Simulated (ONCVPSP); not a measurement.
# Potentials for Pt that differ in a few settings

Aim: generate and test one potential in full, then change a few of its settings and see what happens to hardness, ghosts and transferability.

Method: ONCVPSP 4.0.1, PBE, scalar-relativistic.

1 further run of the same task is left out (it didn't finish).

## Step 1: Settings

The settings as typed:

```json
{
 "element": "platinum (Pt, Z = 78)",
 "type": "optimised norm-conserving Vanderbilt (ONCV)",
 "frozen core": "[Kr] 4d10 4f14",
 "valence charge": "18",
 "reference configuration": "5s2 5p6 5d7 (charge +3)",
 "partial waves": "5s: rc 1.80 bohr, ncon 4, nbas 7, qcut 5.4 1/bohr, 3 projectors, debl 3.2 Ha; 5p: rc 1.65 bohr, ncon 4, nbas 9, qcut 6.7 1/bohr, 2 projectors, debl 1.8 Ha; 5d: rc 1.65 bohr, ncon 4, nbas 8, qcut 11.5 1/bohr, local",
 "local potential": "the d channel",
 "core correction": "Teter function, fcfact 5.25, rcfact 1.55"
}
```

The outer shells as boxes (Hund's rule for the drawing; the calculation is spin-unpolarised):

```
[Kr] core
4d [↑↓][↑↓][↑↓][↑↓][↑↓]
4f [↑↓][↑↓][↑↓][↑↓][↑↓][↑↓][↑↓]
5s [↑↓]
5p [↑↓][↑↓][↑↓]
5d [↑↓][↑↓][↑ ][↑ ][↑ ]
```

## Step 2: Generation of the first potential

The input, Pt.dat:

```
# ATOM AND REFERENCE CONFIGURATION
# atsym  z   nc   nv     iexc    psfile
  Pt 78.00   10    3        4      upf
#
#   n    l    f
    1    0    2.00
    2    0    2.00
    2    1    6.00
    3    0    2.00
    3    1    6.00
    3    2   10.00
    4    0    2.00
    4    1    6.00
    4    2   10.00
    4    3   14.00
    5    0    2.00
    5    1    6.00
    5    2    7.00
#
# PSEUDOPOTENTIAL AND OPTIMIZATION
# lmax
    2
#
#   l,   rc,      ep,       ncon, nbas, qcut
    0    1.80    0.00    4    7    5.40
    1    1.65    0.00    4    9    6.70
    2    1.65    0.00    4    8   11.50
#
# LOCAL POTENTIAL
# lloc, lpopt,  rc(5),   dvloc0
    2    5    1.65    0.00
#
# VANDERBILT-KLEINMAN-BYLANDER PROJECTORs
# l, nproj, debl
    0    3    3.20
    1    2    1.80
    2    0    1.90
#
# MODEL CORE CHARGE
# icmod, fcfact, rcfact
    3    5.25    1.55
#
# LOG DERIVATIVE ANALYSIS
# epsh1, epsh2, depsh
   -7.00    5.00    0.04
#
# OUTPUT GRID
# rlmax, drl
    6.00    0.01
#
# TEST CONFIGURATIONS
# ncnf
    4
# nvcnf
#   n    l    f
    4
    5    0    2.00
    5    1    6.00
    5    2    9.00
    6    0    1.00
#
    3
    5    0    2.00
    5    1    6.00
    5    2    9.00
#
    3
    5    0    2.00
    5    1    6.00
    5    2    8.00
#
    3
    5    0    2.00
    5    1    6.00
    5    2    6.00
#
```

Command:

```console
$ oncvpsp.x < Pt.dat > Pt.out
```

What the program wrote to Pt.out (without the consistency checks and plot data):

```text
ONCVPSP  (Optimized Norm-Conservinng Vanderbilt PSeudopotential)
scalar-relativistic version 4.0.1

#   n    l    f        energy (Ha)
    1    0    2.00    -2.8839008E+03
    2    0    2.00    -5.0769692E+02
    2    1    6.00    -4.4010035E+02
    3    0    2.00    -1.2025504E+02
    3    1    6.00    -1.0057389E+02
    3    2   10.00    -7.9253204E+01
    4    0    2.00    -2.6867177E+01
    4    1    6.00    -2.0414213E+01
    4    2   10.00    -1.2582725E+01
    4    3   14.00    -3.8809900E+00
    5    0    2.00    -5.0360241E+00
    5    1    6.00    -3.3386131E+00
    5    2    7.00    -1.4245894E+00

Reference configufation results
  iterations    23
  all-electron total energy (Ha)   -1.84112599D+04

Begin loop to  construct optimized pseudo wave functions
and semi-local pseudopoentials for all angular momenta

WARNING wellstate: moderately localized bound state found for n= 6 l=  0
WARNING scattering state with energy  0.05000000
WARNING will be used for the first projector

   Wellstate for l =  0  n =  8
     eigenvalue =   0.0500
     asymptotic potential =   0.5500
     half-point radius =  6.1028

   Wellstate for l =  0  n =  9
     eigenvalue =   3.2500
     asymptotic potential =   3.7500
     half-point radius =  3.4437

Calculating optimized projector #   1

 for l=   0

    Fraction of norm inside rc  0.988615
    Optimizing pswf for qcut=   5.40 a_B^-1,  ecut=  14.55 Ha
    Residual kinetic energy error=  8.52D-05 Ha

    Energy error per electron        Cutoff
         Ha          eV             Ha
         0.01000     0.27211        6.41
         0.00100     0.02721        8.17
         0.00010     0.00272       14.11
         0.00001     0.00027       37.99

Calculating optimized projector #   2

 for l=   0

    Fraction of norm inside rc  0.051691
    Optimizing pswf for qcut=   5.40 a_B^-1,  ecut=  14.55 Ha
    Residual kinetic energy error=  4.11D-04 Ha

    Energy error per electron        Cutoff
         Ha          eV             Ha
         0.01000     0.27211        5.38
         0.00100     0.02721       11.28
         0.00010     0.00272       31.26
         0.00001     0.00027       52.46

Calculating optimized projector #   3

 for l=   0

    Fraction of norm inside rc  0.042087
    Optimizing pswf for qcut=   5.40 a_B^-1,  ecut=  14.55 Ha
    Residual kinetic energy error=  2.55D-03 Ha

    Energy error per electron        Cutoff
         Ha          eV             Ha
         0.01000     0.27211        9.69
         0.00100     0.02721       17.01
         0.00010     0.00272       40.18
         0.00001     0.00027       58.61

WARNING wellstate: negative energy specified for n= 6 l=  1
WARNING scattering state with energy  0.25000000
WARNING will be used for the first projector

   Wellstate for l =  1  n =  7
     eigenvalue =   0.2500
     asymptotic potential =   0.7500
     half-point radius =  2.8521

Calculating optimized projector #   1

 for l=   1

    Fraction of norm inside rc  0.922830
    Optimizing pswf for qcut=   6.71 a_B^-1,  ecut=  22.53 Ha
    Residual kinetic energy error=  1.72D-05 Ha

    Energy error per electron        Cutoff
         Ha          eV             Ha
         0.01000     0.27211       11.37
         0.00100     0.02721       14.16
         0.00010     0.00272       16.60
         0.00001     0.00027       45.29

Calculating optimized projector #   2

 for l=   1

    Fraction of norm inside rc  0.038755
    Optimizing pswf for qcut=   6.71 a_B^-1,  ecut=  22.53 Ha
    Residual kinetic energy error=  4.22D-05 Ha

    Energy error per electron        Cutoff
         Ha          eV             Ha
         0.01000     0.27211        9.09
         0.00100     0.02721       12.11
         0.00010     0.00272       15.56
         0.00001     0.00027       56.38

Calculating optimized projector #   1

 for l=   2

    Fraction of norm inside rc  0.669673
    Optimizing pswf for qcut=  11.50 a_B^-1,  ecut=  66.12 Ha
    Residual kinetic energy error=  1.04D-08 Ha

    Energy error per electron        Cutoff
         Ha          eV             Ha
         0.01000     0.27211       15.33
         0.00100     0.02721       19.40
         0.00010     0.00272       25.69
         0.00001     0.00027       41.03

Construct Vanderbilt / Kleinmman-Bylander projectors

B matrix Hermiticity error, ll=   0
   1   2    5.4135E-04
   1   3   -9.4075E-04
   2   3    1.0220E-04

  Orthonormal projector coefficients  1.7246E+02  4.8256E+00  9.8524E-01

B matrix Hermiticity error, ll=   1
   1   2   -3.8923E-04

  Orthonormal projector coefficients -3.1183E+00  1.5032E+00

Model core correction analysis
  based on d2Exc/dn_idn_j

d2excae - all-electron derivatives

   -3.006388D-02   -2.606016D-02   -1.481668D-02
   -2.606021D-02   -2.570635D-02   -1.843989D-02
   -1.481667D-02   -1.843983D-02   -2.143234D-02

d2excps - pseudofunction derivatives with no core correction

   -5.834428D-02   -3.517351D-02   -1.652732D-02
   -3.517420D-02   -3.211851D-02   -2.079025D-02
   -1.652709D-02   -2.079030D-02   -2.270967D-02

rms 2nd derivative error    1.067472E-02

rmatch, rhocmatch    0.8213   17.0353

Teter function model core charge with specified parameters

d2excps - pseudofunction derivatives with core correction

   -2.537833D-02   -1.956687D-02   -1.125488D-02
   -1.956686D-02   -2.062545D-02   -1.586794D-02
   -1.125479D-02   -1.586782D-02   -1.990992D-02

rms 2nd derivative error    4.384539E-03

Pseudoatom total energy -120.076158

Diagnostic tests using Vanderbilt-Kleinman-Bylander pseudopotentials
  1 or more projectors used as specified by nproj input data

   l    rcore       rmatch      e in        delta e   norm test  slope test

   0   1.8090016   1.8639268  -5.0360241   0.0000080   1.0000889   1.0000600
   0   1.8090016   1.8639268   0.0500000   0.0000310   1.0003171   1.0003171
   0   1.8090016   1.8639268   3.2500000   0.0000335   1.0002868   1.0002868

   1   1.6537477   1.7039590  -3.3386131  -0.0000159   1.0005764   1.0005761
   1   1.6537477   1.7039590   0.2500000  -0.0000828   0.9991545   0.9991545

   2   1.6537477   1.7039590  -1.4245894  -0.0000045   0.9999990   1.0000146

 Testing for bound ghosts
   n   l    E NL Schr. Eq   E Basis Diag.   E Cutoff

   1   0       -5.036016       -5.036016     81.30

   2   1       -3.338629       -3.338629    145.16

 Testing for highly-localized positive-energy ghosts
       l    <radius>/rc     E Basis Diag.   E Cutoff

       0        0.253439       19.754788     81.30  WARNING - GHOST(+)

       0        0.491827      193.859410     81.30  WARNING - GHOST(+)

Test configuration 0

   n   l     f        eae           eps        diff
   1   0  2.0000-2883.90083496
   2   0  2.0000 -507.69692379
   2   1  6.0000 -440.10034570
   3   0  2.0000 -120.25504433
   3   1  6.0000 -100.57389057
   3   2 10.0000  -79.25320425
   4   0  2.0000  -26.86717748
   4   1  6.0000  -20.41421329
   4   2 10.0000  -12.58272502
   4   3 14.0000   -3.88099001
   5   0  2.0000   -5.03602414   -5.03601611    8.03D-06
   5   1  6.0000   -3.33861310   -3.33862905   -1.59D-05
   5   2  7.0000   -1.42458938   -1.42459391   -4.53D-06

    Total energies and differences
      AE_ref= -1.84112599D+04  AE_tst= -1.84112599D+04  dif=  0.00D+00
      PS_ref= -1.20076158D+02  PS_tst= -1.20076158D+02  dif=  2.84D-14
      PSP excitation error= -2.84D-14

Test configuration 1

   n   l     f        eae           eps        diff
   1   0  2.0000-2882.58977367
   2   0  2.0000 -506.38549181
   2   1  6.0000 -438.78887724
   3   0  2.0000 -118.94638657
   3   1  6.0000  -99.26524108
   3   2 10.0000  -77.94410828
   4   0  2.0000  -25.56009571
   4   1  6.0000  -19.10726267
   4   2 10.0000  -11.27592159
   4   3 14.0000   -2.57529182
   5   0  2.0000   -3.74179352   -3.73983579    1.96D-03
   5   1  6.0000   -2.05865417   -2.05819312    4.61D-04
   5   2  9.0000   -0.22568882   -0.22577079   -8.20D-05
   6   0  1.0000   -0.20797764   -0.20779308    1.85D-04

    Total energies and differences
      AE_ref= -1.84112599D+04  AE_tst= -1.84135155D+04  dif= -2.26D+00
      PS_ref= -1.20076158D+02  PS_tst= -1.22331833D+02  dif= -2.26D+00
      PSP excitation error=  9.93D-05

Test configuration 2

   n   l     f        eae           eps        diff
   1   0  2.0000-2882.89240984
   2   0  2.0000 -506.68531004
   2   1  6.0000 -439.08875233
   3   0  2.0000 -119.24688898
   3   1  6.0000  -99.56574982
   3   2 10.0000  -78.24436605
   4   0  2.0000  -25.86106209
   4   1  6.0000  -19.40820667
   4   2 10.0000  -11.57675623
   4   3 14.0000   -2.87621042
   5   0  2.0000   -4.04436786   -4.04536454   -9.97D-04
   5   1  6.0000   -2.36315234   -2.36320627   -5.39D-05
   5   2  9.0000   -0.52566799   -0.52554750    1.20D-04

    Total energies and differences
      AE_ref= -1.84112599D+04  AE_tst= -1.84131776D+04  dif= -1.92D+00
      PS_ref= -1.20076158D+02  PS_tst= -1.21993855D+02  dif= -1.92D+00
      PSP excitation error=  4.88D-06

Test configuration 3

   n   l     f        eae           eps        diff
   1   0  2.0000-2883.36447650
   2   0  2.0000 -507.15873813
   2   1  6.0000 -439.56215014
   3   0  2.0000 -119.71931376
   3   1  6.0000 -100.03816843
   3   2 10.0000  -78.71701409
   4   0  2.0000  -26.33295258
   4   1  6.0000  -19.88008133
   4   2 10.0000  -12.04865177
   4   3 14.0000   -3.34775115
   5   0  2.0000   -4.51160619   -4.51175466   -1.48D-04
   5   1  6.0000   -2.82397749   -2.82375040    2.27D-04
   5   2  8.0000   -0.95099938   -0.95078411    2.15D-04

    Total energies and differences
      AE_ref= -1.84112599D+04  AE_tst= -1.84124439D+04  dif= -1.18D+00
      PS_ref= -1.20076158D+02  PS_tst= -1.21260209D+02  dif= -1.18D+00
      PSP excitation error=  9.88D-05

Test configuration 4

   n   l     f        eae           eps        diff
   1   0  2.0000-2884.49199584
   2   0  2.0000 -508.29025247
   2   1  6.0000 -440.69374360
   3   0  2.0000 -120.84419384
   3   1  6.0000 -101.16302978
   3   2 10.0000  -79.84308193
   4   0  2.0000  -27.45362666
   4   1  6.0000  -21.00046799
   4   2 10.0000  -13.16880833
   4   3 14.0000   -4.46567544
   5   0  2.0000   -5.60673301   -5.60779474   -1.06D-03
   5   1  6.0000   -3.89641937   -3.89756566   -1.15D-03
   5   2  6.0000   -1.93775392   -1.93858611   -8.32D-04

    Total energies and differences
      AE_ref= -1.84112599D+04  AE_tst= -1.84095822D+04  dif=  1.68D+00
      PS_ref= -1.20076158D+02  PS_tst= -1.18397658D+02  dif=  1.68D+00
      PSP excitation error= -7.89D-04
```

It took 3.8 s on 1 thread, shared host.

The projector energies used in the s channel were -5.036, 0.050, 3.250 Ha; the program set a typed value aside. The projector energies used in the p channel were -3.339, 0.250 Ha; the program set a typed value aside.

All-electron and pseudo partial waves u(r) = r·R(r), from the program's wave files:

```tsv
r (bohr)	5s AE	5s PS
0.090	0.1226	0.1965
0.180	0.2748	0.3857
0.270	-0.4994	0.5604
0.360	-0.6502	0.7145
0.450	-0.2397	0.8425
0.540	0.3179	0.9406
0.630	0.7812	1.0068
0.720	1.0753	1.0407
0.810	1.2110	1.0438
0.900	1.2268	1.0190
0.990	1.1639	0.9705
1.080	1.0564	0.9031
1.170	0.9290	0.8218
1.260	0.7982	0.7319
1.350	0.6738	0.6380
1.440	0.5609	0.5448
1.530	0.4618	0.4562
1.620	0.3769	0.3756
1.710	0.3053	0.3051
1.800	0.2457	0.2457
1.890	0.1968	0.1968
1.980	0.1569	0.1569
2.070	0.1247	0.1246
2.160	0.0987	0.0987
2.250	0.0779	0.0779
2.340	0.0613	0.0613
```

Densities times 4π (e/bohr³); a dash where the program caps the true core:

```tsv
r (bohr)	pseudo valence	true core	model core
0.090	9.972	–	88.03
0.270	12.24	–	77.53
0.450	15.42	–	59.96
0.630	17.44	89.03	40.43
0.810	16.78	18.77	23.5
0.990	13.58	4.286	11.55
1.170	9.41	1.098	4.66
1.350	5.795	0.3074	1.46
1.530	3.322	0.09135	0.3169
1.710	1.861	0.02837	0.03494
1.890	1.046	0.009065	0.0001174
2.070	0.5923	0.00296	0.001749
2.250	0.3381	0.0009831	0.001202
```

## Step 3: Transferability, from the output's test configurations

The tests as a table, with energies relative to 5s2 5p6 5d7.

| valence configuration | charge | ΔE all-electron (eV) | error AE − PS (meV) |
| --- | --- | --- | --- |
| 5s2 5p6 5d9 6s1 | 0 | -61.377 | +2.7 |
| 5s2 5p6 5d9 | +1 | -52.183 | +0.1 |
| 5s2 5p6 5d8 | +2 | -32.217 | +2.7 |
| 5s2 5p6 5d6 | +4 | 45.653 | -21 |

## Step 4: Does it scatter like the atom?

Taken from the files of the generation run. The phase is arctan(r·R′/R) of the radial function R, unwrapped, with energies in Ha. A pole is an energy at which the radial function vanishes at the test radius. The pseudo phase is shifted by a multiple of π to meet the all-electron one at the reference energy. Levels narrower than the energy grid can be missing from the poles. The last column is the largest difference on the grid between −0.5 and +0.5 Ha.

| channel | radius (bohr) | reference (Ha) | poles AE | poles PS | window around the reference with phases within 0.05 rad (Ha) | largest difference near zero (rad) |
| --- | --- | --- | --- | --- | --- | --- |
| s | 1.83 | -5.04 | -4.91, 2.93 | -4.91, 2.93 | the whole range | 0.000 |
| p | 1.67 | -3.34 | -2.75 | -2.76, 4.66 | below 3.5 | 0.001 |
| d | 1.67 | -1.42 | -0.03 | -0.05 | below 2.1 | 0.006 |

Phases (rad) along the scan:

```tsv
E (Ha)	d AE	d PS	p AE	p PS
-6.96	1.343	1.342	1.307	1.304
-6.32	1.323	1.322	1.271	1.268
-5.68	1.296	1.296	1.214	1.210
-5.04	1.260	1.259	1.105	1.100
-4.40	1.207	1.206	0.780	0.772
-3.76	1.119	1.117	-0.706	-0.709
-3.12	0.941	0.937	-1.444	-1.444
-2.48	0.446	0.440	-1.633	-1.634
-1.84	-0.688	-0.689	-1.741	-1.743
-1.20	-1.265	-1.265	-1.842	-1.844
-0.56	-1.474	-1.475	-1.976	-1.978
0.08	-1.587	-1.591	-2.218	-2.219
0.72	-1.674	-1.682	-2.785	-2.788
1.36	-1.762	-1.779	-3.691	-3.714
2.00	-1.881	-1.922	-4.183	-4.214
2.64	-2.100	-2.228	-4.391	-4.427
3.28	-2.675	-3.118	-4.499	-4.544
3.92	-3.728	-4.044	-4.566	-4.626
4.56	-4.229	-4.359	-4.614	-4.700
```

## Step 5: Plane-wave cutoff and ghosts

Read off the output, the cutoffs (Ha) at which the residual kinetic energy of the hardest occupied pseudo-wave falls to 1 and 0.1 mHa per electron: 19 Ha and 26 Ha.

The program's own ghost test: no bound ghost flagged; GHOST(+) flagged for s at 537.6 eV, s at 5275.2 eV.

Cutoff (Ha) at which the first wave of each channel reaches a given error (Ha per electron):

```tsv
error	s	p	d
1.0e-02	6.4	11.4	15.3
3.2e-03	7.3	12.9	17.4
1.0e-03	8.2	14.2	19.4
3.2e-04	9.5	15.4	21.3
1.0e-04	14.1	16.6	25.7
3.2e-05	32.2	17.8	36.1
1.0e-05	38.0	45.3	41.0
```

(Part 1 of 2 ends here.)
